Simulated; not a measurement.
# LiHPd: energies, forces and stress near the listed structure

How do energy, forces, pressure and gap of LiHPd change under moves of single atoms, further strains and shifts, swapped elements? Each case is one self-consistent run.

Program: an electronic-structure code. Level of theory: DFT PBE, scalar-relativistic, plane waves, PAW. These are calculated values, not measurements.

## 1. The starting structure

Symmetry: P4/mmm, No. 123, tetragonal system. Conventional cell: a = 2.779 Å, b = 2.779 Å, c = 3.904 Å, α = 90.00°, β = 90.00°, γ = 90.00°. Around Li (site symmetry 4/mmm) lie 2 H at 1.95 Å. H (site symmetry 4/mmm) has 2 Li at 1.95 Å and 4 Pd at 1.97 Å as nearest neighbours. Around Pd (site symmetry 4/mmm) lie 4 H at 1.97 Å.

As a file:

```cif
data_structure
_symmetry_space_group_name_H-M 'P 1'
_symmetry_Int_Tables_number 1
_cell_length_a 2.7795
_cell_length_b 2.7795
_cell_length_c 3.9043
_cell_angle_alpha 90.000
_cell_angle_beta 90.000
_cell_angle_gamma 90.000
_cell_volume 30.16
loop_
_atom_site_label
_atom_site_type_symbol
_atom_site_fract_x
_atom_site_fract_y
_atom_site_fract_z
_atom_site_occupancy
Li1 Li 0.50000 0.50000 0.50000 1
H1 H 0.50000 0.50000 0.00000 1
Pd1 Pd 0.00000 0.00000 0.00000 1
```

The structure comes from the Materials Project (structure only).

## 2. Substitution of an element, cell strained: Pd → Mo, first probe

What differs from the listed cell: Mo takes all sites of Pd, and lengths are scaled by 1.030 as a first guess of the size; strain xx, yy, zz, yz, xz, xy = +1.7, +1.7, +1.7, +0.0, +0.0, +0.0 %.

Input file input.yaml:

```yaml
crystal:
  lattice:
    - [2.9117446915, 0.0, 0.0]
    - [0.0, 2.9117446915, 0.0]
    - [0.0, 0.0, 4.0901262559]
  atoms:
    - { symbol: Li, position: [0.5, 0.5, 0.5] }
    - { symbol: H, position: [0.5, 0.5, 0.0] }
    - { symbol: Mo, position: [0.0, 0.0, 0.0] }
basis:
  ecutwfc: 420
kpoints:
  mp_grid: { grid: [6, 6, 4] }
hamiltonian:
  xc: pbe
scf:
  occupations: { method: gaussian, width: 0.1 }
output:
  forces: true
  stress: true
  eigenvalues: true
```

The run is started by

```bash
> dft run input.yaml --threads 1 --pin off --max-ram 1331MiB --backend cpu --events-out ev --progress --plain --runs-dir out
```

## 3. Substitution of an element, cell strained: Pd → Mo

Changes to input.yaml since step 2:

```diff
@@ -12,3 +12,3 @@
 kpoints:
-  mp_grid: { grid: [6, 6, 4] }
+  mp_grid: { grid: [14, 14, 10] }
 hamiltonian:
```

## 4. Substitution of an element, cell strained: Li → Rb, first probe

Input file input.yaml:

```yaml
crystal:
  lattice:
    - [3.1304614111, 0.0, 0.0]
    - [0.0, 3.1304614111, 0.0]
    - [0.0, 0.0, 4.8138352999]
  atoms:
    - { symbol: Rb, position: [0.5, 0.5, 0.5] }
    - { symbol: H, position: [0.5, 0.5, 0.0] }
    - { symbol: Pd, position: [0.0, 0.0, 0.0] }
basis:
  ecutwfc: 420
kpoints:
  mp_grid: { grid: [6, 6, 4] }
hamiltonian:
  xc: pbe
scf:
  occupations: { method: gaussian, width: 0.1 }
output:
  forces: true
  stress: true
  eigenvalues: true
```

## 5. One element swapped, cell strained: Li → Rb

Changes to input.yaml since step 4:

```diff
@@ -12,3 +12,3 @@
 kpoints:
-  mp_grid: { grid: [6, 6, 4] }
+  mp_grid: { grid: [14, 14, 10] }
 hamiltonian:
```

## 6. A distortion of lower symmetry

Input file input.yaml:

```yaml
crystal:
  lattice:
    - [2.6905237656, -0.111178668, 0.0]
    - [-0.111178668, 2.7517832117, 0.0]
    - [0.0, 0.0, 3.783867299]
  atoms:
    - { symbol: Li, position: [0.5, 0.5, 0.5078272164] }
    - { symbol: H, position: [0.5, 0.5, 0.0026142024] }
    - { symbol: Pd, position: [0.0, 0.0, -0.0104414188] }
basis:
  ecutwfc: 420
kpoints:
  mp_grid: { grid: [14, 14, 10] }
hamiltonian:
  xc: pbe
scf:
  occupations: { method: gaussian, width: 0.1 }
output:
  forces: true
  stress: true
  eigenvalues: true
  populations: true
```

## 7. Substitution of an element, cell strained: Pd → Ru, first probe

Input file input.yaml:

```yaml
crystal:
  lattice:
    - [2.8323671705, 0.0, 0.0]
    - [0.0, 2.8323671705, 0.0]
    - [0.0, 0.0, 4.0380148338]
  atoms:
    - { symbol: Li, position: [0.5, 0.5, 0.5] }
    - { symbol: H, position: [0.5, 0.5, 0.0] }
    - { symbol: Ru, position: [0.0, 0.0, 0.0] }
basis:
  ecutwfc: 420
kpoints:
  mp_grid: { grid: [6, 6, 4] }
hamiltonian:
  xc: pbe
scf:
  occupations: { method: gaussian, width: 0.1 }
output:
  forces: true
  stress: true
  eigenvalues: true
```

## 8. Substitution of an element, cell strained: Pd → Ru

Changes to input.yaml since step 7:

```diff
@@ -12,3 +12,3 @@
 kpoints:
-  mp_grid: { grid: [6, 6, 4] }
+  mp_grid: { grid: [14, 14, 10] }
 hamiltonian:
```

## 9. One atom moved

Input file input.yaml:

```yaml
crystal:
  lattice:
    - [2.7794667, 0.0, 0.0]
    - [0.0, 2.7794667, 0.0]
    - [0.0, 0.0, 3.90431543]
  atoms:
    - { symbol: Li, position: [0.5, 0.5, 0.5] }
    - { symbol: H, position: [0.5323803124, 0.5, 0.0] }
    - { symbol: Pd, position: [0.0, 0.0, 0.0] }
basis:
  ecutwfc: 420
kpoints:
  mp_grid: { grid: [14, 14, 10] }
hamiltonian:
  xc: pbe
scf:
  occupations: { method: gaussian, width: 0.1 }
output:
  forces: true
  stress: true
  eigenvalues: true
```

Q: Predict the outcome of this session. Wanted: for each run, case; energy; pressure; largest force.

As calculated:

```
step                                                case  energy (meV/atom)  pressure (GPa)  largest force (eV/Å)  gap on the mesh (eV)
   3  substitution of an element, cell strained: Pd → Mo                n/a           -10.5                  0.00                  0.00
   5         one element swapped, cell strained: Li → Rb                n/a             6.2                  0.00                  0.00
   6                      a distortion of lower symmetry               +0.0            11.4                  0.27                  0.00
   8  substitution of an element, cell strained: Pd → Ru                n/a           -10.7                  0.00                  0.00
   9                                      one atom moved              -38.3             2.5                  0.09                  0.00
```

Energies are counted from step 6, with the smearing taken to zero. Other atoms or functionals have another zero of energy (n/a). A gap of 0.00 means none on the mesh at this level.

What this shows: Among the distorted cells of the listed formula and level the largest force, 0.27 eV/Å, acts on Pd3 in step 6. The distorted cells of the listed formula and level show no gap on the mesh.

Cost: 8 timed runs behind this (PBE single point; inputs of 3 atoms) took 1.7 to 39 s of wall time each (median 8.4 s), on one thread (processor not recorded). The program was a development build.
